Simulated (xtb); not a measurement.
# GFN1-xTB run of InSiH4O2 (SMILES [OH][In][O][SiH3])

Aim: the vertical ionisation energy of InSiH4O2 at GFN1-xTB, from 2 runs. 

Program for the calculation: xtb 6.7.1.

15 further runs of the same task are left out: 15 set aside as unsound or not needed.

## Step 1: Starting point

InSiH4O2: 8 atoms, total charge 0, spin state doublet. SMILES: `[OH][In][O][SiH3]`. Geometry: a GFN2-xTB relaxation, a rough one for these elements and not checked as a minimum. This is one conformer, not always the lowest.

Bond lengths: O1–In2 2.054 Å, In2–O3 2.164 Å, O3–Si4 1.585 Å, O1–H5 0.957 Å, Si4–H6 1.469 Å, Si4–H7 1.481 Å, Si4–H8 1.472 Å. Angles: O1–In2–O3 103.2°, In2–O3–Si4 149.5°, In2–O1–H5 109.4°, O3–Si4–H6 112.9°, O3–Si4–H7 101.3°, O3–Si4–H8 112.4°, H6–Si4–H7 110.9°, H6–Si4–H8 110.3°, H7–Si4–H8 108.6°.

## Step 2: Energy and gradient at GFN1-xTB

Input file coord:

```
$coord
     -2.638908046734      5.252437071614     -1.811907202814  o
     -3.713822060943      1.802231805056     -0.394159075074  in
     -0.148154528171     -0.051967468427      0.361391224073  o
      1.408582956035     -2.576206933919      0.786938650078  si
     -0.833539296311      5.351779973985     -1.850022978747  h
      1.608497082759     -4.120245458567     -1.511213981863  h
      3.909767762806     -1.560498039193      1.528240414246  h
      0.407576130559     -4.097530950549      2.890732950101  h
$end
```

Launch:

```console
$ xtb coord --uhf 1 --gfn 1 --grad > xtb.out 2> xtb.err
```

What it wrote:

```text
* xtb version 6.7.1
[...]
          :  # basis functions                  36          :
[...]
          :  # electrons                        23          :
[...]
          :  Hamiltonian                  GFN1-xTB          :
[...]
          :  net charge                          0          :
          :  unpaired electrons                  1          :
[...]
   *** convergence criteria satisfied after 15 iterations ***
[...]
         ::                     SUMMARY                     ::
         :::::::::::::::::::::::::::::::::::::::::::::::::::::
         :: total energy             -15.016149514730 Eh    ::
         :: gradient norm              0.038117337387 Eh/a0 ::
         :: HOMO-LUMO gap              7.066809444791 eV    ::
         ::.................................................::
         :: SCC energy               -15.083682182503 Eh    ::
         :: -> electrostatic           0.088427828486 Eh    ::
         :: repulsion energy           0.069702997648 Eh    ::
         :: dispersion energy         -0.002170329875 Eh    ::
         :: halogen bond corr.         0.000000000000 Eh    ::
         :: add. restraining           0.000000000000 Eh    ::
         :: total charge               0.000000000099 e     ::
         :::::::::::::::::::::::::::::::::::::::::::::::::::::
[...]
        12        1.0001           -0.4148496             -11.2886 (HOMO)
        13                         -0.1551492              -4.2218 (LUMO)
[...]
     #   Z sym  total        # sym  WBO       # sym  WBO       # sym  WBO
 ---------------------------------------------------------------------------
     1   8 o    1.832 --     5 h    0.868     2 in   0.767     3 o    0.138
     2  49 in   1.470 --     1 o    0.767     3 o    0.533
     3   8 o    2.400 --     4 si   1.671     2 in   0.533     1 o    0.138
     4  14 si   4.467 --     3 o    1.671     6 h    0.932     8 h    0.917
                             7 h    0.817
     5   1 h    0.897 --     1 o    0.868
     6   1 h    0.988 --     4 si   0.932
     7   1 h    0.918 --     4 si   0.817
     8   1 h    0.979 --     4 si   0.917
 ---------------------------------------------------------------------------
[...]
          | TOTAL ENERGY              -15.016149514730 Eh   |
          | GRADIENT NORM               0.038117337387 Eh/α |
          | HOMO-LUMO GAP               7.066809444791 eV   |
           -------------------------------------------------
[...]
```

Standard error:

```text
normal termination of xtb
```

Run time: 0.03 s. Hardware: 1 thread of Intel Xeon 6975P-C (Granite Rapids), shared host.

## Step 3: The singlet cation

Input file detailed.inp:

```
$chrg 1
$spin 0
$end
```

coord is that of step 2.

Launch:

```console
$ xtb coord --grad --gfn1 --input detailed.inp > xtb.out 2> xtb.err
```

What it wrote, shortened:

```text
* xtb version 6.7.1
[...]
[WARNING] Please study the warnings concerning your input carefully
-1- prog_main_parseArguments: The use of '--gfn1' is discouraged, please use '--gfn 1' next time
########################################################################
[...]
          :  # basis functions                  36          :
[...]
          :  # electrons                        22          :
[...]
          :  Hamiltonian                  GFN1-xTB          :
[...]
          :  net charge                          1          :
          :  unpaired electrons                  0          :
[...]
   *** convergence criteria satisfied after 18 iterations ***
[...]
         ::                     SUMMARY                     ::
         :::::::::::::::::::::::::::::::::::::::::::::::::::::
         :: total energy             -14.506380825095 Eh    ::
         :: gradient norm              0.026600393819 Eh/a0 ::
         :: HOMO-LUMO gap              0.139834007951 eV    ::
         ::.................................................::
         :: SCC energy               -14.573913492868 Eh    ::
         :: -> electrostatic           0.129122478329 Eh    ::
         :: repulsion energy           0.069702997648 Eh    ::
         :: dispersion energy         -0.002170329875 Eh    ::
         :: halogen bond corr.         0.000000000000 Eh    ::
         :: add. restraining           0.000000000000 Eh    ::
         :: total charge               1.000000000000 e     ::
         :::::::::::::::::::::::::::::::::::::::::::::::::::::
[...]
        11        1.8746           -0.6092525             -16.5786 (HOMO)
        12        0.1254           -0.6041137             -16.4388 (LUMO)
[...]
          | TOTAL ENERGY              -14.506380825095 Eh   |
          | GRADIENT NORM               0.026600393819 Eh/α |
          | HOMO-LUMO GAP               0.139834007951 eV   |
           -------------------------------------------------
[...]
```

Standard error:

```text
normal termination of xtb
```

Wall time 0.03 s (1 thread of Intel Xeon 6975P-C (Granite Rapids), shared host).

## Step 4: Outcome

Level: GFN1-xTB.

```
                                          quantity         value
                    doublet InSiH4O2: total energy  -15.01615 Eh
                   doublet InSiH4O2: dipole moment        1.99 D
     doublet InSiH4O2: HOMO energy (partly filled)     -11.29 eV
                     doublet InSiH4O2: LUMO energy      -4.22 eV
               doublet InSiH4O2: dispersion energy  -5.70 kJ/mol
        doublet InSiH4O2: largest force on an atom    1.280 eV/Å
                      singlet cation: total energy  -14.50638 Eh
                       singlet cation: HOMO energy     -16.58 eV
                       singlet cation: LUMO energy     -16.44 eV
                     singlet cation: HOMO–LUMO gap       0.14 eV
                 singlet cation: dispersion energy  -5.70 kJ/mol
          singlet cation: largest force on an atom    0.821 eV/Å
vertical ionisation energy (to the singlet cation)     13.872 eV
```

**Reading.** Removing an electron at fixed nuclei costs 13.87 eV (320 kcal/mol). The largest force (doublet InSiH4O2) is 1.28 eV/Å: the shape isn't a stationary point for this species at this level. Only the singlet of the ionised species was computed; a triplet could lie lower. xTB total energies overstate such differences by several eV unless an empirical shift is taken off; none is applied here. Mulliken charges (doublet InSiH4O2) run from -0.59 on O1 to +0.57 on In2.
